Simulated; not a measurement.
# GeH2O2: the cost of one run

All numbers are computed with an electronic-structure code, driven from Python. Level of theory: SC-NEVPT2/def2-SVP.

**1. The system**

Bond lengths: O1–Ge2 1.722 Å, Ge2–O3 1.766 Å, O1–H4 1.030 Å, O3–H5 1.002 Å. Angles: O1–Ge2–O3 108.8°, Ge2–O1–H4 105.5°, Ge2–O3–H5 106.1°.

The script holds or builds the structure itself.

**2. The script**

cas_geh2o2.py

```python
import warnings

import dft as az

BASIS = 'def2-SVP'

warnings.simplefilter('ignore', az.DeckWarning)

molecule = (
    az.Crystal.molecule()
    .atom('O', (-1.4465, 0.0657, -0.1634))
    .atom('Ge', (-0.2148, -0.9215, 0.5259))
    .atom('O', (1.227, 0.0641, 0.7854))
    .atom('H', (-1.0671, 0.3914, -1.0634))
    .atom('H', (1.5513, 0.3267, -0.1258))
)

calc = molecule.calculation().basis(gaussian=BASIS).correlation(active_electrons=4, active_orbitals=4)
for method in ['sc_nevpt2']:
    r = (calc if method is None else calc.correlation(method)).run(threads=1, backend='cpu').report
    space = r['configurations']
    state = space['states'][0]
    print(method or 'casscf', f'total {r["free_energy_ev"] / 27.211386246:.6f} Ha, active-space state {state["energy"]["hartree"]:.6f} Ha, mean field {r["reference_energy_ev"] / 27.211386246:.6f} Ha')
    print('  determinants', state['n_determinants'], ' natural occupations', [round(n, 3) for n in space['natural_occupations']])
print('effectively unpaired electrons, sum of min(n, 2 - n):', round(sum(min(n, 2 - n) for n in space['natural_occupations']), 3))
```

**3. The calls as engine input**

The engine receives this input:

```yaml
crystal:
  periodic: [false, false, false]
  atoms:
    - { symbol: O, position_ang: [-1.4465, 0.0657, -0.1634] }
    - { symbol: Ge, position_ang: [-0.2148, -0.9215, 0.5259] }
    - { symbol: O, position_ang: [1.227, 0.0641, 0.7854] }
    - { symbol: H, position_ang: [-1.0671, 0.3914, -1.0634] }
    - { symbol: H, position_ang: [1.5513, 0.3267, -0.1258] }
basis:
  gaussian:
    orbitals: def2-SVP
correlation:
  method: sc_nevpt2
  active_space:
    window:
      electrons: 4
      orbitals: 4
```

**4. Launch**

Run with:

```sh
$ python cas_geh2o2.py
```

Q: Estimate wall time and peak memory on 1 thread of Arm Neoverse V1, shared host.

About 10 s, with a peak of 0.21 GiB.
